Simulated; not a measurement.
# KSi2C2: one candidate of a structure search, part 2 of 3

Where does this trial cell of KSi2C2 go when cell and atoms are let free?

DFT PBE, scalar-relativistic, plane waves, PAW. Earlier steps stand in the parts before.

### Step 4. Rough relaxation on the coarse mesh

File input.yaml:

```yaml
crystal:
  lattice:
    - [3.79089735, 0.0, 0.0]
    - [-1.89544867, 3.28301341, 0.0]
    - [0.0, 0.0, 18.0]
  atoms:
    - { symbol: K, position: [0.0, 0.0, 0.51166667] }
    - { symbol: Si, position: [0.33333333, 0.66666667, 0.39482045] }
    - { symbol: Si, position: [0.66666667, 0.33333333, 0.39482045] }
    - { symbol: C, position: [0.33333333, 0.66666667, 0.60517955] }
    - { symbol: C, position: [0.66666667, 0.33333333, 0.60517955] }
  periodic: [true, true, false]
basis:
  ecutwfc: 420
kpoints:
  mp_grid: { grid: [6, 6, 1] }
hamiltonian:
  xc: pbe
scf:
  occupations: { method: gaussian, width: 0.1 }
  lower_state_search: "off"
output:
  forces: true
  stress: true
  eigenvalues: true
relax:
  adjacent_minimum: "off"
  f_tol: 0.04
  max_steps: 70
  cell: { stress_2d_tol: 0.16 }
```

Started as:

```
$ dft run input.yaml --threads 1 --pin off --max-ram 2048MiB --backend cpu --events-out ev --progress --plain --runs-dir out
```

The program printed:

```text
Warning: crystal.periodic: the lattice vector that does not repeat stood 0.000° off the slab's normal, 18.000 Å along it as the deck builds it. The run solves the slab on a vector along the normal, 31.373 Å long, with every atom where it was (on the deck's vector they left 14.21 Å outside them, and the widest stretch free of ions among them is 2.10 Å). A fractional position that the run reports is one of the run's cell, which starts as this one, and not of the deck's: it goes into a deck with that cell's vectors. The slab on that cell runs as it stands in a deck that lists each atom with its symbol and moment, types crystal.periodic and leaves out crystal.checkpoint, crystal.saddle_side, crystal.structure_sha256, crystal.space_group, crystal.setting, crystal.reduce_to_primitive, crystal.supercell, crystal.defects and each atom's wyckoff. Where those keys changed the vectors of the plane, lay the indices of each lattice_plane and lattice_line anew on these rows. Along the normal they count this vector already. An outside_sphere can name other atoms there (type this run's as sites). In the order of the run's atom list the slab is: crystal.lattice: [[3.79089735, 0.0, 0.0], [-1.89544867, 3.28301341, 0.0], [0.0, -0.0, 31.3729276]]; position: [0.0, 0.0, 0.293565209387727]; position: [0.33333333, 0.6666666700000001, 0.22652549964766439]; position: [0.66666667, 0.33333333000000004, 0.22652549964766439]; position: [0.33333333, 0.6666666700000001, 0.34721757685119575]; position: [0.66666667, 0.33333333000000004, 0.34721757685119575];
Warning: RAYON_NUM_THREADS=1 ignored (pool sized by the plan → 1); use --threads N
crystal.periodic: the lattice vector that does not repeat stood 0.000° off the slab's normal, 18.000 Å along it as the deck builds it. The run solves the slab on a vector along the normal, 31.373 Å long, with every atom where it was (on the deck's vector they left 14.21 Å outside them, and the widest stretch free of ions among them is 2.10 Å). A fractional position that the run reports is one of the run's cell, which starts as this one, and not of the deck's: it goes into a deck with that cell's vectors. The slab on that cell runs as it stands in a deck that lists each atom with its symbol and moment, types crystal.periodic and leaves out crystal.checkpoint, crystal.saddle_side, crystal.structure_sha256, crystal.space_group, crystal.setting, crystal.reduce_to_primitive, crystal.supercell, crystal.defects and each atom's wyckoff. Where those keys changed the vectors of the plane, lay the indices of each lattice_plane and lattice_line anew on these rows. Along the normal they count this vector already. An outside_sphere can name other atoms there (type this run's as sites). In the order of the run's atom list the slab is: crystal.lattice: [[3.79089735, 0.0, 0.0], [-1.89544867, 3.28301341, 0.0], [0.0, -0.0, 31.3729276]]; position: [0.0, 0.0, 0.293565209387727]; position: [0.33333333, 0.6666666700000001, 0.22652549964766439]; position: [0.66666667, 0.33333333000000004, 0.22652549964766439]; position: [0.33333333, 0.6666666700000001, 0.34721757685119575]; position: [0.66666667, 0.33333333000000004, 0.34721757685119575];
Engine: dft, aarch64-unknown-linux-gnu
Pseudopotentials: kind: paw
Pseudopotential: K, paw, valence charge 9, recommended cutoff 420 eV (normal), K.paw
Pseudopotential: Si, paw, valence charge 4, recommended cutoff 420 eV (normal), Si.paw
Pseudopotential: C, paw, valence charge 4, recommended cutoff 420 eV (normal), C.paw
Functional definition: PBE
  parameter kappa = 0.804
  parameter beta = 0.06672455060314922
  exchange = pbe_x(kappa = kappa, mu = beta*pi^2/3)
  correlation = pbe_c(beta = beta)
Crystal: 5 atoms, lattice volume = 390.454 Å³
Basis set: ecut = 420 eV, 7593 PW (Γ), exchange–correlation on 54×54×432 points (8 copies of the dense FFT grid, shifted against one another)
Bands: 18, of which v1, the nominal top of the filled ones, is band 13 counted from 1 (12 counted from 0)
Symmetry: 12 space group operations
Space group: P6mm (ITA 183), of the structure as read, at distance tolerance 7.3e-5 Å
k-points: 7 of 36
Non-local potential: K, projectors of the file, l = 0: 3, l = 1: 2, l = 2: 2
Non-local potential: Si, projectors of the file, l = 0: 2, l = 1: 2, l = 2: 2
Non-local potential: C, projectors of the file, l = 0: 2, l = 1: 2, l = 2: 1
PAW form: soft (Blöchl's): semilocal exchange-correlation on the pseudo side does not see the compensation charge
PAW one-centre angular grid: K, 110 points (default); XC on 64 Gauss nodes
PAW one-centre angular grid: Si, 110 points (default); XC on 64 Gauss nodes
PAW one-centre angular grid: C, 110 points (default); XC on 64 Gauss nodes
Initial density: superposition of atomic densities (neutral atoms: chi_scale 0, normalization atom), corrected by the library's trained network
Initial wavefunctions: pseudopotential atomic-orbital guess
Functional: x = pbe(κ = 0.804, μ = 0.2195149727645171), c = pbe(β = 0.06672455060314922)
SCF iter   1: F=—  HF=-3300.390691 eV  |F-HF|=—  |Δ(HF+E_count)|=         —  Δρ=4.57e-3  dr2=4.03e-1  ethr=1.77e-3  ⟨swp⟩=13.3  Hψ=1218  notcnv=0
preconditioner: auto → LDOS  [insulator: Δε(μ)=0.294 eV  Ē_g=9.584 eV  σ=0.100 eV  W_gap=0.53  n_scr=16 (ndim 8)  ℏωp=9.0 eV  f_vac=0.742  D(μ)=5.60/eV (n_scr^D=16)  ε∞_Penn≈1.9  β→1.0]
SCF iter   2: F=—  HF=-3300.358755 eV  |F-HF|=—  |Δ(HF+E_count)|=   3.19e-2  Δρ=2.25e-3  dr2=3.85e-2  ethr=1.61e-3  ⟨swp⟩=2.1  Hψ=208  notcnv=0  defer=4
SCF iter   3: F=—  HF=-3300.360431 eV  |F-HF|=—  |Δ(HF+E_count)|=   1.68e-3  Δρ=7.78e-4  dr2=1.64e-2  ethr=1.54e-4  ⟨swp⟩=2.1  Hψ=174  notcnv=0  defer=4
SCF iter   4: F=—  HF=-3300.359717 eV  |F-HF|=—  |Δ(HF+E_count)|=   7.14e-4  Δρ=2.19e-4  dr2=7.98e-4  ethr=6.55e-5  ⟨swp⟩=1.6  Hψ=144  notcnv=0  defer=4
SCF iter   5: F=—  HF=-3300.359849 eV  |F-HF|=—  |Δ(HF+E_count)|=   1.32e-4  Δρ=7.87e-5  dr2=8.44e-5  ethr=3.19e-6  ⟨swp⟩=3.0  Hψ=255  notcnv=0  defer=4
SCF iter   6: F=—  HF=-3300.360010 eV  |F-HF|=—  |Δ(HF+E_count)|=   1.60e-4  Δρ=2.94e-5  dr2=8.33e-6  ethr=3.38e-7  ⟨swp⟩=2.9  Hψ=200  notcnv=0  defer=4
SCF iter   7: F=—  HF=-3300.360013 eV  |F-HF|=—  |Δ(HF+E_count)|=   3.17e-6  Δρ=1.03e-5  dr2=1.32e-6  ethr=3.33e-8  ⟨swp⟩=2.7  Hψ=231  notcnv=0  defer=4
SCF iter   8: F=—  HF=-3300.360013 eV  |F-HF|=—  |Δ(HF+E_count)|=   6.67e-7  Δρ=6.34e-6  dr2=2.58e-7  ethr=5.26e-9  ⟨swp⟩=2.4  Hψ=227  notcnv=0  defer=4
iter 9 did not close the SCF: its close was put off until two iterations running show no level that it waits for move by more than its bar (scf_convergence_deferred on its scf_iter line)
SCF iter   9: F=-3300.360013 eV  HF=-3300.360013 eV  |F-HF|=8.16e-9  |Δ(HF+E_count)|=   8.67e-9  Δρ=2.15e-6  dr2=5.79e-8  ethr=4.00e-10  ⟨swp⟩=13.6  Hψ=809  notcnv=0
iter 10 did not close the SCF: its close was put off until two iterations running show no level that it waits for move by more than its bar (scf_convergence_deferred on its scf_iter line)
SCF iter  10: F=-3300.360013 eV  HF=-3300.360013 eV  |F-HF|=8.66e-9  |Δ(HF+E_count)|=   2.45e-8  Δρ=9.85e-7  dr2=1.18e-8  ethr=2.31e-10  ⟨swp⟩=3.7  Hψ=553  notcnv=0
SCF iter  11: F=-3300.360013 eV  HF=-3300.360013 eV  |F-HF|=6.53e-9  |Δ(HF+E_count)|=   9.81e-9  Δρ=3.11e-7  dr2=1.08e-9  ethr=4.72e-11  ⟨swp⟩=3.1  Hψ=482  notcnv=0
SCF 1 converged in 11 iterations: F = -3300.360013 eV  dr2 = 1.08e-9
relax step   1: F+E_penalty+E_count = -3300.36001346 eV  Δ(F+E_penalty+E_count) = +0.000e0 eV  max|allowed force component| = 1.348e0 eV/Å  Δτ_max = 0.0000 Å  P = -1.995 N/m  Ω = 390.454 Å³  fix = [c, alpha, beta]  reactions: c -0.000 N/m  (11 SCF iters, dr2 threshold 1.00e-7 eV, accepted)
Crystal: 5 atoms, lattice volume = 387.585 Å³
Initial density: handed on by an earlier stage of this run
Initial wavefunctions: those handed on with the density
SCF iter   1: F=—  HF=-3301.038434 eV  |F-HF|=—  |Δ(HF+E_count)|=         —  Δρ=7.88e-3  dr2=1.02e0  ethr=3.10e-3  ⟨swp⟩=13.1  Hψ=992  notcnv=0
preconditioner: auto → LDOS  [insulator: Δε(μ)=0.193 eV  Ē_g=9.451 eV  σ=0.100 eV  W_gap=0.74  n_scr=16 (ndim 8)  ℏωp=9.0 eV  f_vac=0.723  D(μ)=2.67/eV (n_scr^D=10)  ε∞_Penn≈1.9  β→1.0]
SCF iter   2: F=—  HF=-3301.008976 eV  |F-HF|=—  |Δ(HF+E_count)|=   2.95e-2  Δρ=5.00e-3  dr2=4.29e-1  ethr=3.10e-3  ⟨swp⟩=6.1  Hψ=357  notcnv=0  defer=5
SCF iter   3: F=—  HF=-3300.918918 eV  |F-HF|=—  |Δ(HF+E_count)|=   9.01e-2  Δρ=1.70e-3  dr2=1.09e-1  ethr=1.72e-3  ⟨swp⟩=4.4  Hψ=266  notcnv=0  defer=6
SCF iter   4: F=—  HF=-3300.914565 eV  |F-HF|=—  |Δ(HF+E_count)|=   4.35e-3  Δρ=5.29e-4  dr2=1.25e-3  ethr=4.37e-4  ⟨swp⟩=1.9  Hψ=161  notcnv=0  defer=6
SCF iter   5: F=—  HF=-3300.914634 eV  |F-HF|=—  |Δ(HF+E_count)|=   6.86e-5  Δρ=1.67e-4  dr2=3.19e-4  ethr=5.01e-6  ⟨swp⟩=3.4  Hψ=343  notcnv=0  defer=4
SCF iter   6: F=—  HF=-3300.914745 eV  |F-HF|=—  |Δ(HF+E_count)|=   1.11e-4  Δρ=7.15e-5  dr2=5.54e-5  ethr=1.28e-6  ⟨swp⟩=2.6  Hψ=243  notcnv=0  defer=4
SCF iter   7: F=—  HF=-3300.914741 eV  |F-HF|=—  |Δ(HF+E_count)|=   3.49e-6  Δρ=2.80e-5  dr2=7.65e-6  ethr=2.22e-7  ⟨swp⟩=2.7  Hψ=235  notcnv=0  defer=4
SCF iter   8: F=-3300.914741 eV  HF=-3300.914741 eV  |F-HF|=1.07e-7  |Δ(HF+E_count)|=   3.67e-8  Δρ=6.64e-6  dr2=3.08e-7  ethr=2.00e-9  ⟨swp⟩=12.1  Hψ=946  notcnv=0
SCF 2 converged in 8 iterations: F = -3300.914741 eV  dr2 = 3.08e-7
relax step   2: F+E_penalty+E_count = -3300.91474136 eV  Δ(F+E_penalty+E_count) = -5.547e-1 eV  max|allowed force component| = 6.650e-1 eV/Å  Δτ_max = 0.1949 Å  P = -2.280 N/m  Ω = 387.585 Å³  energy of the carried Pulay correction = +4.958e-4 eV  fix = [c, alpha, beta]  reactions: c -0.000 N/m  (8 SCF iters, dr2 threshold 5.00e-7 eV, accepted)
Crystal: 5 atoms, lattice volume = 375.938 Å³
Basis set: ecut = 420 eV, 7365 PW (Γ), exchange–correlation on 54×54×432 points (8 copies of the dense FFT grid, shifted against one another)
iter 1 solved again at ethr=1.37e-3 eV; its pass at ethr=3.10e-3 eV (dr2=3.43e-1 eV) is discarded
SCF iter   1: F=—  HF=-3301.418944 eV  |F-HF|=—  |Δ(HF+E_count)|=         —  Δρ=6.14e-3  dr2=3.44e-1  ethr=1.37e-3  ⟨swp⟩=1.4  Hψ=1214  notcnv=0
preconditioner: auto → LDOS  [metal: Δε(μ)=0.030 eV  Ē_g=9.596 eV  σ=0.100 eV  W_gap=0.17  n_scr=16 (ndim 8)  ℏωp=9.2 eV  f_vac=0.713  D(μ)=3.67/eV (n_scr^D=12)  β→1.0]
SCF iter   2: F=—  HF=-3301.406477 eV  |F-HF|=—  |Δ(HF+E_count)|=   1.25e-2  Δρ=3.98e-3  dr2=3.61e-1  ethr=1.37e-3  ⟨swp⟩=4.9  Hψ=291  notcnv=0
SCF iter   3: F=—  HF=-3301.350517 eV  |F-HF|=—  |Δ(HF+E_count)|=   5.60e-2  Δρ=1.24e-3  dr2=2.57e-2  ethr=1.37e-3  ⟨swp⟩=3.7  Hψ=250  notcnv=0  defer=1
SCF iter   4: F=—  HF=-3301.349806 eV  |F-HF|=—  |Δ(HF+E_count)|=   7.11e-4  Δρ=3.98e-4  dr2=1.70e-3  ethr=1.03e-4  ⟨swp⟩=2.4  Hψ=196  notcnv=0  defer=2
SCF iter   5: F=—  HF=-3301.350132 eV  |F-HF|=—  |Δ(HF+E_count)|=   3.26e-4  Δρ=1.39e-4  dr2=1.74e-4  ethr=6.81e-6  ⟨swp⟩=2.7  Hψ=239  notcnv=0  defer=2
SCF iter   6: F=—  HF=-3301.350352 eV  |F-HF|=—  |Δ(HF+E_count)|=   2.20e-4  Δρ=6.75e-5  dr2=3.57e-5  ethr=6.96e-7  ⟨swp⟩=2.6  Hψ=250  notcnv=0  defer=2
SCF iter   7: F=—  HF=-3301.350347 eV  |F-HF|=—  |Δ(HF+E_count)|=   4.76e-6  Δρ=2.48e-5  dr2=4.18e-6  ethr=1.43e-7  ⟨swp⟩=2.6  Hψ=230  notcnv=0  defer=2
SCF iter   8: F=—  HF=-3301.350346 eV  |F-HF|=—  |Δ(HF+E_count)|=   4.71e-7  Δρ=9.91e-6  dr2=5.29e-7  ethr=1.67e-8  ⟨swp⟩=3.7  Hψ=283  notcnv=0  defer=2
SCF iter   9: F=-3301.350346 eV  HF=-3301.350346 eV  |F-HF|=2.66e-8  |Δ(HF+E_count)|=   5.75e-9  Δρ=2.64e-6  dr2=4.08e-8  ethr=2.00e-9  ⟨swp⟩=14.4  Hψ=830  notcnv=0
SCF 3 converged in 9 iterations: F = -3301.350346 eV  dr2 = 4.08e-8
relax step   3: F+E_penalty+E_count = -3301.35034649 eV  Δ(F+E_penalty+E_count) = -4.356e-1 eV  max|allowed force component| = 4.674e-1 eV/Å  Δτ_max = 0.1951 Å  P = -1.686 N/m  Ω = 375.938 Å³  energy of the carried Pulay correction = +2.546e-3 eV  fix = [c, alpha, beta]  reactions: c -0.000 N/m  (9 SCF iters, dr2 threshold 5.00e-7 eV, accepted)
Crystal: 5 atoms, lattice volume = 363.693 Å³
Basis set: ecut = 420 eV, 7041 PW (Γ), exchange–correlation on 54×54×432 points (8 copies of the dense FFT grid, shifted against one another)
iter 1 solved again at ethr=2.96e-3 eV; its pass at ethr=3.10e-3 eV (dr2=7.40e-1 eV) is discarded
SCF iter   1: F=—  HF=-3301.684453 eV  |F-HF|=—  |Δ(HF+E_count)|=         —  Δρ=6.52e-3  dr2=7.50e-1  ethr=2.96e-3  ⟨swp⟩=1.4  Hψ=1173  notcnv=0
preconditioner: auto → LDOS  [insulator: Δε(μ)=0.143 eV  Ē_g=9.845 eV  σ=0.100 eV  W_gap=0.68  n_scr=16 (ndim 8)  ℏωp=9.3 eV  f_vac=0.701  D(μ)=4.51/eV (n_scr^D=14)  ε∞_Penn≈1.9  β→1.0]
SCF iter   2: F=—  HF=-3301.608149 eV  |F-HF|=—  |Δ(HF+E_count)|=   7.63e-2  Δρ=2.83e-3  dr2=6.31e-2  ethr=2.96e-3  ⟨swp⟩=3.6  Hψ=238  notcnv=0
SCF iter   3: F=—  HF=-3301.607339 eV  |F-HF|=—  |Δ(HF+E_count)|=   8.11e-4  Δρ=8.67e-4  dr2=1.51e-2  ethr=2.52e-4  ⟨swp⟩=3.1  Hψ=287  notcnv=0  defer=4
SCF iter   4: F=—  HF=-3301.606112 eV  |F-HF|=—  |Δ(HF+E_count)|=   1.23e-3  Δρ=3.16e-4  dr2=5.67e-3  ethr=6.03e-5  ⟨swp⟩=2.3  Hψ=169  notcnv=0  defer=4
SCF iter   5: F=—  HF=-3301.605950 eV  |F-HF|=—  |Δ(HF+E_count)|=   1.62e-4  Δρ=1.23e-4  dr2=1.01e-3  ethr=2.27e-5  ⟨swp⟩=2.0  Hψ=161  notcnv=0  defer=4
SCF iter   6: F=—  HF=-3301.605966 eV  |F-HF|=—  |Δ(HF+E_count)|=   1.62e-5  Δρ=5.39e-5  dr2=1.98e-5  ethr=4.05e-6  ⟨swp⟩=2.1  Hψ=192  notcnv=0  defer=4
SCF iter   7: F=—  HF=-3301.606059 eV  |F-HF|=—  |Δ(HF+E_count)|=   9.30e-5  Δρ=1.28e-5  dr2=1.85e-6  ethr=7.93e-8  ⟨swp⟩=3.3  Hψ=286  notcnv=0  defer=5
SCF iter   8: F=—  HF=-3301.606060 eV  |F-HF|=—  |Δ(HF+E_count)|=   4.44e-7  Δρ=6.15e-6  dr2=6.07e-7  ethr=2.00e-9  ⟨swp⟩=15.9  Hψ=947  notcnv=0
SCF iter   9: F=-3301.606060 eV  HF=-3301.606060 eV  |F-HF|=1.06e-9  |Δ(HF+E_count)|=   8.43e-8  Δρ=9.37e-7  dr2=2.57e-8  ethr=2.00e-9  ⟨swp⟩=6.0  Hψ=532  notcnv=0
SCF 4 converged in 9 iterations: F = -3301.606060 eV  dr2 = 2.57e-8
relax step   4: F+E_penalty+E_count = -3301.60605980 eV  Δ(F+E_penalty+E_count) = -2.557e-1 eV  max|allowed force component| = 2.030e-1 eV/Å  Δτ_max = 0.1954 Å  P = -0.240 N/m  Ω = 363.693 Å³  energy of the carried Pulay correction = +4.771e-3 eV  fix = [c, alpha, beta]  reactions: c -0.000 N/m  (9 SCF iters, dr2 threshold 5.00e-7 eV, accepted)
Step failed. What follows is not a result of the run: it is the report of the last solve that finished, which converged after 9 SCF iterations.
Free energy (F): -3301.606060 eV
Harris-Foulkes:  -3301.606060 eV  (|F-HF|=1.06e-9)
Internal energy: -3301.586810 eV  (E = F + TS)
E sigma→0 (E₀):  -3301.596435 eV
Entropy (-TS):   -0.019250 eV (-3.850 meV/atom)
Fermi energy:    -5.202352 eV
--- Per-component energies (eV) ---
  E_band       = -369.104960
  E_kinetic    = 488.223901
  E_local      = -27689.313966  (includes V_loc(G=0)·N_el)
  E_nonlocal   = 122.726604
  E_hartree    = 13560.377286
  E_xc         = -334.932266
  E_vxc        = -368.253899  (∫ρ·V_xc dr)
  E_paw        = -2003.061304  (= ΣΔE_a)
  E_vpaw       = -43.246290  (= ΣTr[D̂ρ^β])
  E_aug_tail   = 0.000011  (compensation charges beyond the density's cutoff)
  E_ewald      = 12554.392924
  E_smearing   = -0.019250  (= −TS)
  E_closure    = -0.000000  (closes the sum)
  Σ components = -3301.606060   (vs F -3301.606060, Δ=0.00e0)
--- Forces (eV/Å), atoms counted from 1 ---
  atom   1  K      0.00000000     0.00000000    -0.09400646
  atom   2  Si     0.00000000     0.00000000    -0.15600103
  atom   3  Si    -0.00000000    -0.00000000    -0.15600103
  atom   4  C     -0.00000000    -0.00000000     0.20298296
  atom   5  C      0.00000000     0.00000000     0.20298296
  max |Σ_I F_I| component: 4.26e-5 eV/Å
--- 2D stress c σ (N/m, compression-positive) ---
       -0.332829      -0.000000      -0.000000
       -0.000000      -0.332829       0.000000
       -0.000000       0.000000      -0.000000
  P = ½ c Tr σ = -0.3328 N/m
--- Band table (eV; the first three rows and the last of 7) ---
  k-point 0: bands = ["-35.6655", "-19.5416", "-18.9609", "-18.9609", "-17.9635", "-16.7841", "-9.7156", "-8.7729", "-7.6046", "-7.4177", "-7.4177", "-7.0499", "-7.0499", "-3.2972", "-3.1088", "-3.1088", "-2.5862", "-2.2414"]
  k-point 1: bands = ["-35.6485", "-19.4509", "-19.1393", "-18.9935", "-17.5957", "-16.5488", "-10.3507", "-9.3595", "-9.2564", "-7.9787", "-7.3826", "-7.3262", "-5.8232", "-3.7706", "-2.8965", "-2.8058", "-1.9746", "-1.8446"]
  k-point 2: bands = ["-35.6142", "-19.4798", "-19.2401", "-19.0576", "-16.5550", "-15.8865", "-12.3452", "-11.9993", "-8.7279", "-8.3527", "-7.9008", "-6.6279", "-5.1361", "-4.6696", "-4.0911", "-3.6685", "-1.8249", "-0.9990"]
  k-point 6: bands = ["-35.5884", "-19.4036", "-19.4036", "-19.1253", "-14.3801", "-14.3801", "-14.2592", "-14.2592", "-11.2716", "-9.0851", "-6.2162", "-6.2162", "-5.3276", "-5.3276", "-2.3730", "-2.3730", "-2.1719", "-0.4848"]
  the weakly bound empty levels are not read free of the cell's end (walk_step)
End of that report.
Error: this geometry's ions and any external_charges that add to its thickness leave 10.44 Å inside the cut of a slab, less than keeps its energies, forces and levels apart from the length of the vector that does not repeat. The run stands on 31.4 Å: of a walk, start a new run from the last geometry that it wrote, on the cell written with it and without its state (checkpoint.read): that run sets the vector longer where half of it is under 11.4 Å longer than that thickness; else type it 34.4 Å high, and each fraction along it times the written length over the new; of a band, list its images (neb.initial_path)
```

Run time: 25 s. Hardware: 1 thread of Arm Neoverse V2, shared host; peak memory 0.47 GiB.

The run ended with an error.

### Step 5. Another rough relaxation

The last step of the unfinished run is taken as the new start.

File input.yaml:

```yaml
crystal:
  lattice:
    - [3.6586821315, -2.8e-09, 0.0]
    - [-1.8293410633, 3.1685116716, 0.0]
    - [0.0, 0.0, 31.3729276]
  atoms:
    - { symbol: K, position: [0.0, 0.0, 0.2994364688] }
    - { symbol: Si, position: [0.3333333333, 0.6666666667, 0.2079268384] }
    - { symbol: Si, position: [0.6666666667, 0.3333333333, 0.2079268384] }
    - { symbol: C, position: [0.3333333333, 0.6666666667, 0.3628806084] }
    - { symbol: C, position: [0.6666666667, 0.3333333333, 0.3628806084] }
  periodic: [true, true, false]
basis:
  ecutwfc: 420
kpoints:
  mp_grid: { grid: [6, 6, 1] }
hamiltonian:
  xc: pbe
scf:
  occupations: { method: gaussian, width: 0.1 }
  lower_state_search: "off"
output:
  forces: true
  stress: true
  eigenvalues: true
relax:
  adjacent_minimum: "off"
  f_tol: 0.04
  max_steps: 70
  cell: { stress_2d_tol: 0.16 }
```

Started as:

```
$ dft run input.yaml --threads 1 --pin off --max-ram 2048MiB --backend cpu --events-out ev --progress --plain --runs-dir out
```

The program printed (excerpt; [...] marks lines left out):

```text
[...]
relax step   4: F+E_penalty+E_count = -3301.66048992 eV  Δ(F+E_penalty+E_count) = +3.718e-4 eV  max|allowed force component| = 1.173e-2 eV/Å  Δτ_max = 0.0000 Å  P = -0.107 N/m  Ω = 386.059 Å³  fix = [c, alpha, beta]  reactions: c -0.000 N/m  stress off target by 1.07e-1 N/m on what of the [...]
SCF converged after 6 iterations
Free energy (F): -3301.660490 eV
[...]
E sigma→0 (E₀):  -3301.650728 eV
[...]
  atoms:
    - { symbol: K, position: [3.585876634477201e-19, 3.1852410211955912e-28, 0.2809389124696787] }
    - { symbol: Si, position: [0.3333333333333333, 0.6666666666666665, 0.18973846960320795] }
    - { symbol: Si, position: [0.6666666666666667, 0.33333333333333337, 0.18973846960320795] }
    - { symbol: C, position: [0.3333333333333333, 0.6666666666666665, 0.34411113064209803] }
    - { symbol: C, position: [0.6666666666666667, 0.33333333333333337, 0.34411113064209803] }
```

Wall time 23 s (1 thread of Arm Neoverse V2, shared host); peak memory 0.47 GiB.

### Step 6. Spin check on a coarse mesh

File input.yaml:

```yaml
crystal:
  lattice:
    - [3.6466333904, -2.8e-09, 0.0]
    - [-1.8233166928, 3.1580771558, 0.0]
    - [0.0, 0.0, 33.5227068151]
  atoms:
    - { symbol: K, position: [0.0, 0.0, 0.2809389125] }
    - { symbol: Si, position: [0.3333333333, 0.6666666667, 0.1897384696] }
    - { symbol: Si, position: [0.6666666667, 0.3333333333, 0.1897384696] }
    - { symbol: C, position: [0.3333333333, 0.6666666667, 0.3441111306], spin: 1.0 }
    - { symbol: C, position: [0.6666666667, 0.3333333333, 0.3441111306], spin: 1.0 }
  periodic: [true, true, false]
basis:
  ecutwfc: 420
kpoints:
  mp_grid: { grid: [6, 6, 1] }
hamiltonian:
  xc: pbe
scf:
  occupations: { method: gaussian, width: 0.1 }
  lower_state_search: "off"
output:
  forces: true
  stress: true
  eigenvalues: true
  populations: true
magnetization:
  spin_polarized: true
```

Started as:

```
$ dft run input.yaml --threads 1 --pin off --max-ram 2048MiB --backend cpu --events-out ev --progress --plain --runs-dir out
```

The program printed (excerpt; [...] marks lines left out):

```text
[...]
SCF converged after 30 iterations
Magnetization: -0.0000 μB (12.5000 up, 12.5000 down)
Absolute magnetization: 0.0000 μB (∫|ρ↑−ρ↓|, with the PAW one-centre terms)
Spin contamination: 0.0000 ħ² per cell (⟨S²⟩ above its minimum at these occupations)
[...]
  P = ½ c Tr σ = -0.1067 N/m
--- Band table (eV; the first three rows and the last of 14) ---
[... band rows left out ...]
[...]
  ° read free of the cell's end (the report's vacuum.weakly_bound_levels)
--- Löwdin populations: 5 sites ---
  site symbol       q [e]    m [muB]
     0      K      8.2066    -0.0000
     1     Si      4.0652    -0.0000
     2     Si      4.0652    -0.0000
     3      C      4.2240    -0.0000
     4      C      4.2240    -0.0000
  spilling = 0.008595 (of n_electrons = 25.000000)
```

Run time: 25 s. Hardware: 1 thread of Arm Neoverse V2, shared host; peak memory 0.51 GiB.

By site:

| atom | Löwdin electrons |
| --- | --- |
| K1 | 8.21 |
| Si2 | 4.07 |
| Si3 | 4.07 |
| C4 | 4.22 |
| C5 | 4.22 |

The Löwdin counts miss 0.21 of the 25 electrons, which the atomic orbitals do not span, so they are no charges.

The same cell is solved with trial moments on C. The largest site moment that stays is 0.00 μB and the cell's total 0.00 μB. The workflow keeps spin only above 0.25 μB on a site, so the next run goes without spin.

(Continued in part 3 of 3.)
